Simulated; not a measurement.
# In4Sb3N: the cell at several levels of theory, part 2 of 2

The system is an ordered 8-atom cell of In4Sb3N on the zincblende lattice (I-42m), a generated structure that needn't be the ground state.

Plane waves. Earlier steps stand in the parts before.

### 3 r2SCAN: cell and atoms

The cell of step 2 is the starting point.

Contents of input.yaml:

```yaml
crystal:
  lattice:
    - [-3.1326527981, 3.1326527981, 6.0928712721]
    - [3.1326527981, -3.1326527981, 6.0928712721]
    - [3.1326527981, 3.1326527981, -6.0928712721]
  atoms:
    - { symbol: "N", position: [0.0, 0.0, 0.0] }
    - { symbol: In, position: [0.688190821, 0.688190821, 0.5925650716] }
    - { symbol: Sb, position: [0.25, 0.75, 0.5] }
    - { symbol: In, position: [0.9043742506, 0.311809179, 0.0] }
    - { symbol: Sb, position: [0.5, 0.5, 0.0] }
    - { symbol: In, position: [0.0956257494, 0.0956257494, 0.4074349284] }
    - { symbol: Sb, position: [0.75, 0.25, 0.5] }
    - { symbol: In, position: [0.311809179, 0.9043742506, 0.0] }
kpoints:
  mp_grid: { grid: [6, 6, 6] }
hamiltonian:
  xc: r2scan
scf:
  occupations: { method: fermi_dirac, width: 0.02 }
relax:
  f_tol: 0.005
  cell: {}
output:
  write_density: true
  write_potential: true
  elf: true
  volumetric_format: npy
```

Started as:

```sh
> dft run input.yaml --threads 4 --pin off --max-ram 6451MiB --backend cpu --events-out ev --progress --plain --runs-dir out
```

The program printed:

```text
Warning: RAYON_NUM_THREADS=4 ignored (pool sized by the plan → 4); use --threads N
Engine: dft, x86_64-unknown-linux-gnu
Pseudopotentials: kind: paw
Pseudopotential: N, paw, valence charge 5, recommended cutoff 500 eV (meta_gga), N.paw
Pseudopotential: In, paw, valence charge 13, recommended cutoff 500 eV (meta_gga), In.paw
Pseudopotential: Sb, paw, valence charge 15, recommended cutoff 500 eV (meta_gga), Sb.paw
Functional definition: r2SCAN
  parameter k0 = 0.174
  parameter k1 = 0.065
  parameter a1 = 4.9479
  exchange = r2scan_x(k0 = k0, k1 = k1, a1 = a1)
  correlation = r2scan_c
Crystal: 8 atoms, lattice volume = 239.170 Å³
Basis set: ecut = 500 eV, 6083 PW (Γ), exchange–correlation on 240×240×240 points (64 copies of the dense FFT grid, shifted against one another)
Bands: 62, of which v1, the nominal top of the filled ones, is band 51 counted from 1 (50 counted from 0)
Symmetry: 8 space group operations
Space group: I-42m (ITA 121), of the structure as read, at distance tolerance 6.2e-5 Å
k-points: 30 of 216 (time reversal used)
Non-local potential: N, projectors of the file, l = 0: 2, l = 1: 2, l = 2: 1
Non-local potential: In, projectors of the file, l = 0: 2, l = 1: 2, l = 2: 2, l = 3: 2
Non-local potential: Sb, projectors of the file, l = 0: 2, l = 1: 2, l = 2: 2, l = 3: 2
PAW form: soft (Blöchl's): semilocal exchange-correlation on the pseudo side does not see the compensation charge
PAW frozen core: N, regenerated for the run's functional (the file was generated under x = pbe(κ = 0.804, μ = 0.2195149727645171), c = pbe(β = 0.06672455060314922))
PAW frozen core: In, regenerated for the run's functional (the file was generated under x = pbe(κ = 0.804, μ = 0.2195149727645171), c = pbe(β = 0.06672455060314922))
PAW frozen core: Sb, regenerated for the run's functional (the file was generated under x = pbe(κ = 0.804, μ = 0.2195149727645171), c = pbe(β = 0.06672455060314922))
PAW one-centre angular grid: N, 302 points (default); XC on 160 Gauss nodes
PAW one-centre angular grid: In, 590 points (default); XC on 289 of its mesh's 2783 points in the sphere
PAW one-centre angular grid: Sb, 590 points (default); XC on 160 Gauss nodes
Initial density: superposition of atomic densities (neutral atoms: chi_scale 0, normalization atom), corrected by the library's trained network
Initial wavefunctions: pseudopotential atomic-orbital guess
Functional: x = r2scan, c = r2scan; τ floored in thin density (d = 2e-4 eV/Å³)
SCF iter   1: F=—  HF=-42330.048989 eV  |F-HF|=—  |Δ(HF+E_count)|=         —  Δρ=6.57e-3  dr2=5.44e-2  dr2_τ=5.87e-2  ethr=1.77e-3  ⟨swp⟩=6.9  Hψ=8012  notcnv=0  defer=12
preconditioner: auto → Resta (q_TF=auto, 2.367 Å⁻¹)  ε∞=3.1  [insulator: Δε(μ)=0.060 eV  Ē_g=14.079 eV  σ=0.020 eV  W_gap=0.50  n_scr=60 (ndim 8)  ℏωp=20.4 eV  f_vac=0.044  D(μ)=0.35/eV (n_scr^D=0)  ε∞_Penn≈3.1]
SCF iter   2: F=—  HF=-42330.086698 eV  |F-HF|=—  |Δ(HF+E_count)|=   3.77e-2  Δρ=2.92e-3  dr2=1.24e-2  dr2_τ=4.26e-4  ethr=5.33e-5  ⟨swp⟩=3.0  Hψ=3602  notcnv=0  defer=142
preconditioner: auto → Kerker (q_TF=auto, 2.367 Å⁻¹)  [metal: Δε(μ)=0.057 eV  Ē_g=14.016 eV  σ=0.020 eV  W_gap=0.47  n_scr=60 (ndim 8)  ℏωp=20.4 eV  f_vac=0.045  D(μ)=0.34/eV (n_scr^D=0)]
SCF iter   3: F=—  HF=-42330.087807 eV  |F-HF|=—  |Δ(HF+E_count)|=   1.11e-3  Δρ=1.09e-3  dr2=2.56e-3  dr2_τ=3.55e-4  ethr=1.22e-5  ⟨swp⟩=2.0  Hψ=2987  notcnv=0  defer=142
SCF iter   4: F=—  HF=-42330.087839 eV  |F-HF|=—  |Δ(HF+E_count)|=   3.23e-5  Δρ=3.79e-4  dr2=5.29e-4  dr2_τ=3.26e-5  ethr=2.51e-6  ⟨swp⟩=2.0  Hψ=2851  notcnv=0  defer=142
SCF iter   5: F=—  HF=-42330.087915 eV  |F-HF|=—  |Δ(HF+E_count)|=   7.56e-5  Δρ=1.17e-4  dr2=8.24e-5  dr2_τ=1.20e-6  ethr=5.19e-7  ⟨swp⟩=2.0  Hψ=2795  notcnv=0  defer=142
SCF iter   6: F=—  HF=-42330.087877 eV  |F-HF|=—  |Δ(HF+E_count)|=   3.78e-5  Δρ=3.75e-5  dr2=1.05e-5  dr2_τ=5.41e-8  ethr=8.08e-8  ⟨swp⟩=3.0  Hψ=3249  notcnv=0  defer=142
SCF iter   7: F=—  HF=-42330.087877 eV  |F-HF|=—  |Δ(HF+E_count)|=   6.96e-7  Δρ=1.88e-5  dr2=2.62e-6  dr2_τ=2.57e-8  ethr=1.03e-8  ⟨swp⟩=2.0  Hψ=2169  notcnv=0  defer=142
SCF iter   8: F=—  HF=-42330.087878 eV  |F-HF|=—  |Δ(HF+E_count)|=   1.91e-7  Δρ=4.78e-6  dr2=1.17e-7  dr2_τ=1.11e-9  ethr=2.57e-9  ⟨swp⟩=2.0  Hψ=2169  notcnv=0  defer=142
SCF iter   9: F=-42330.087878 eV  HF=-42330.087878 eV  |F-HF|=4.50e-9  |Δ(HF+E_count)|=   2.27e-8  Δρ=1.81e-6  dr2=2.45e-8  dr2_τ=2.13e-10  ethr=9.80e-11  ⟨swp⟩=8.4  Hψ=10959  notcnv=0
SCF 1 converged in 9 iterations: F = -42330.087878 eV  dr2 = 2.45e-8
relax step   1: F+E_penalty+E_count = -42330.08787769 eV  Δ(F+E_penalty+E_count) = +0.000e0 eV  max|allowed force component| = 1.595e-2 eV/Å  Δτ_max = 0.0000 Å  P = -1.745 GPa  Ω = 239.170 Å³  (9 SCF iters, dr2 threshold 1.00e-7 eV, accepted)
[... 16 lines left out ...]
relax step   2: F+E_penalty+E_count = -42330.09993730 eV  Δ(F+E_penalty+E_count) = -1.206e-2 eV  max|allowed force component| = 2.096e-1 eV/Å  Δτ_max = 0.0199 Å  P = +1.451 GPa  Ω = 225.798 Å³  energy of the carried Pulay correction = +1.181e-3 eV  (8 SCF iters, dr2 threshold 8.00e-7 eV, accepted)
[... 12 lines left out ...]
relax step   3: F+E_penalty+E_count = -42330.13219988 eV  Δ(F+E_penalty+E_count) = -3.226e-2 eV  max|allowed force component| = 3.140e-2 eV/Å  Δτ_max = 0.0208 Å  P = -0.067 GPa  Ω = 231.656 Å³  energy of the carried Pulay correction = +6.553e-4 eV  (7 SCF iters, dr2 threshold 8.00e-7 eV, accepted)
[... 12 lines left out ...]
relax step   4: F+E_penalty+E_count = -42330.13245992 eV  Δ(F+E_penalty+E_count) = -2.600e-4 eV  max|allowed force component| = 2.653e-3 eV/Å  Δτ_max = 0.0032 Å  P = -0.013 GPa  Ω = 231.427 Å³  energy of the carried Pulay correction = +6.755e-4 eV  (7 SCF iters, dr2 threshold 6.16e-8 eV, accepted)
[... 11 lines left out ...]
relax step   5: F+E_penalty+E_count = -42330.13186333 eV  Δ(F+E_penalty+E_count) = +5.966e-4 eV  max|allowed force component| = 2.648e-3 eV/Å  Δτ_max = 0.0000 Å  P = -0.016 GPa  Ω = 231.427 Å³  stress off target by 1.59e-2 GPa  SCF on the basis re-selected at this cell (its energy is not comparable with the rows above)  (7 SCF iters)
basis re-selected at this cell: Δ(F+E_penalty+E_count) = +5.966e-4 eV, ΔP = -0.003 GPa vs the last step (what re-selecting the basis moved, of the pressure what is left beyond the Pulay correction that the steps carried, after the strain that the cell walked since its last selection, with what the two solves' SCF thresholds leave and, on support functions, any second-order correction that the steps lacked; it is no measure of the basis error at this ecutwfc). This SCF's stress stands 1.59e-2 GPa from its target on what of the cell is left free (relax.cell.stress_tol is 5.00e-2 GPa) and its largest allowed force component is 2.65e-3 eV/Å (relax.f_tol is 5.00e-3 eV/Å): within both
SCF converged after 7 iterations
Free energy (F): -42330.131863 eV
Harris-Foulkes:  -42330.131863 eV  (|F-HF|=7.28e-12)
Internal energy: -42330.131376 eV  (E = F + TS)
E sigma→0 (E₀):  -42330.131620 eV
Entropy (-TS):   -0.000487 eV (-0.061 meV/atom)
Fermi energy:    7.643859 eV
--- Per-component energies (eV) ---
  E_band       = -841.525190
  E_kinetic    = 1718.518713
  E_local      = -10654.048957  (includes V_loc(G=0)·N_el)
  E_nonlocal   = 2609.010052
  E_hartree    = 4523.084502
  E_xc         = -1241.959518
  E_vxc        = -814.730950  (∫ρ·V_xc dr)
  E_paw        = -30678.192448  (= ΣΔE_a)
  E_vpaw       = -2801.405897  (= ΣTr[D̂ρ^β])
  E_aug_tail   = 0.000046  (compensation charges beyond the density's cutoff)
  E_vtau       = 54.962936  (kinetic-family band-sum trace: ∫τ·v_τ [+ j·A + Jᵃ·Aᵃ] dr)
  E_ewald      = -8611.894495
  E_core_change = 5.350730  (= ΣΔE_core)
  E_smearing   = -0.000487  (= −TS)
  E_closure    = -0.000000  (closes the sum)
  Σ components = -42330.131863   (vs F -42330.131863, Δ=0.00e0)
--- Forces (eV/Å), atoms counted from 1 ---
  atom   1  N      0.00000000     0.00000000     0.00000000
  atom   2  In     0.00053394     0.00053394     0.00264846
  atom   3  Sb     0.00000000     0.00000000     0.00000000
  atom   4  In    -0.00053394     0.00053394    -0.00264846
  atom   5  Sb     0.00000000     0.00000000    -0.00000000
  atom   6  In    -0.00053394    -0.00053394     0.00264846
  atom   7  Sb    -0.00000000    -0.00000000     0.00000000
  atom   8  In     0.00053394    -0.00053394    -0.00264846
  max |Σ_I F_I| component: 5.20e-18 eV/Å
--- Stress (GPa, compression-positive) ---
       -0.015592       0.000000       0.000000
        0.000000      -0.015592      -0.000000
        0.000000       0.000000      -0.015866
  P = ⅓ Tr σ = -0.0157 GPa (-0.157 kbar)
--- Band table (eV; the first three rows and the last of 30) ---
  k-point 0: bands = ["-21.3618", "-21.3618", "-21.3611", "-21.3611", "-21.3475", "-21.3463", "-21.3458", "-21.3430", "-21.3412", "-21.3267", "-21.3255", "-21.3231", "-21.3082", "-21.3082", "-21.2917", "-8.7428", "-7.3924", "-7.3501", "-7.3311", "-7.3311", "-7.3236", "-7.3089", "-7.2806", "-7.2567", "-7.2567", "-7.2407", "-7.2407", "-7.1944", "-7.1861", "-7.1815", "-7.1678", "-7.1678", "-7.1641", "-7.1515", "-7.1515", "-5.7687", "-2.7889", "-0.9389", "-0.8419", "1.7455", "1.9506", "1.9506", "4.2538", "4.2538", "4.5176", "4.8329", "5.5513", "5.5513", "7.0673", "7.5373", "7.5373", "7.6442", "9.4279", "9.5038", "11.1532", "11.7358", "11.7358", "12.1202", "12.1202", "12.5553", "12.6502", "12.8977"]
[... 3 lines left out ...]
--- Relaxed structure (4 steps of the walk, 4 accepted, 1 SCFs on fresh bases) ---
  F+E_penalty+E_count = -42330.13186333 eV   max|allowed force component| = 2.648e-3 eV/Å   (the final SCF, on the basis selected at the relaxed cell)
  cell:  # Å, volume = 231.4271 Å³
    - [-3.0962830357909805, 3.0962830357909805, 6.0349382492301205]
    - [3.0962830357909805, -3.0962830357909805, 6.0349382492301205]
    - [3.0962830357909805, 3.0962830357909805, -6.0349382492301205]
  atoms:
    - { symbol: N, position: [-5.724064651590552e-20, -5.507753939399759e-20, 3.893592819433996e-20] }
    - { symbol: In, position: [0.6879975141467309, 0.6879975141467309, 0.592470875714881] }
    - { symbol: Sb, position: [0.25, 0.7499999999999999, 0.5] }
    - { symbol: In, position: [0.9044733615681501, 0.31200248585326895, 0.0] }
    - { symbol: Sb, position: [0.49999999999999994, 0.49999999999999994, 3.8935928194339756e-20] }
    - { symbol: In, position: [0.09552663843184996, 0.09552663843184996, 0.407529124285119] }
    - { symbol: Sb, position: [0.7499999999999999, 0.25, 0.5] }
    - { symbol: In, position: [0.31200248585326895, 0.9044733615681501, 0.0] }
```

Wall time 3.3 min (4 threads of Intel Xeon at 2.50GHz (Skylake/Cascade Lake), shared host); peak memory 1.6 GiB.

The steps:

| step | energy change (meV/atom) | largest force (eV/Å) | pressure (GPa) | volume (Å³/atom) |
| --- | --- | --- | --- | --- |
| 1 | 0.0 | 0.0159 | -1.74 | 29.896 |
| 2 | -1.5 | 0.2096 | 1.45 | 28.225 |
| 3 | -5.5 | 0.0314 | -0.07 | 28.957 |
| 4 | -5.6 | 0.0027 | -0.01 | 28.928 |
| 5 | -5.5 | 0.0026 | -0.02 | 28.928 |

Step 5 solves the same cell on a plane-wave basis chosen anew, so the energy can jump there without a move.

The table lists every geometry solved, with passes on a fresh basis, whose energies don't compare exactly with the rows above.

```
                       before   after   change
                a (Å)   6.265   6.193  -1.16 %
                c (Å)  12.186  12.070  -0.95 %
     volume (Å³/atom)  29.896  28.928  -3.24 %
shortest distance (Å)   2.235   2.212  -1.03 %
          space group   I-42m   I-42m     same
```

Axes a, b and c in the maps are those of this run's conventional cell (a, b, c = 6.193, 6.193, 12.070 Å).

Density in a lattice plane of the grid's cell (edges 6.19 and 12.07 Å, at 0.000 of the third edge), which holds N and Sb.

Ten even steps from ' ' (0.01 e/Å³) to '@' (23.20 e/Å³):
```
                        
                        
                        
            ..          
          ::@@::        
            ..          
                        
                        
..                      
@@::                  ::
..                      
                        
                        
            ..          
          ::@@::        
            ..          
                        
                        
                        
..                      
```
Columns run along the first of these edges and rows up along the second, over one cell in 12 and 20 even steps from the bottom left corner. Atoms in the plane (fractional): N at (0.00, 0.00), Sb at (0.50, 0.25), Sb at (0.00, 0.50), Sb at (0.50, 0.75).

ELF in the same plane.

Ten even steps from ' ' (0.00) to '@' (0.81):
```
@@@@==....      ....==@@
++--..::--==--==--::..--
....::==####++####==::..
  ..--####--..--####--..
    ::##++..  ..++##::  
      ==++--..--++==    
++==....++**++**++....--
**##**::..------..::**##
..--**++..      ..++**--
    ==**::      ::**==  
..--**++..      ..++**--
**##**::..------..::**##
++--....++**++**++....==
      ==++--..--++==    
    ::##++..  ..++##::  
  ..--####--..--####--..
....::==####++####==::..
++--..::--==--==--::..--
@@@@==....      ....==@@
  @@##::          ::##@@
```
Columns run along the first of these edges and rows up along the second, over one cell in 12 and 20 even steps from the bottom left corner. Atoms in the plane (fractional): N at (0.00, 0.00), Sb at (0.50, 0.25), Sb at (0.00, 0.50), Sb at (0.50, 0.75).

Both are smooth fields of the valence electrons: close to the nuclei they are not physical.

Outside the cores ELF peaks at 0.84 in the shell around N, 0.7 Å from N; 0.71 beside Sb, off the lines to its neighbours, 1.4 Å from Sb; 0.69 on the Sb–In line, 1.4 Å from Sb.

### 4 The cells side by side

The summary covers parts 1 to 2.

| level | a (Å) | c (Å) | volume (Å³/atom) | space group | SCF geometries |
| --- | --- | --- | --- | --- | --- |
| PBE | 6.265 | 12.186 | 29.896 | I-42m | 7 |
| r2SCAN | 6.193 | 12.070 | 28.928 | I-42m | 5 |

The first relaxation changed the volume by +11.3 % from the start. r2SCAN gives the smallest cell and PBE the largest; they differ by 3.3 % in volume, a mean of 1.1 % in length.
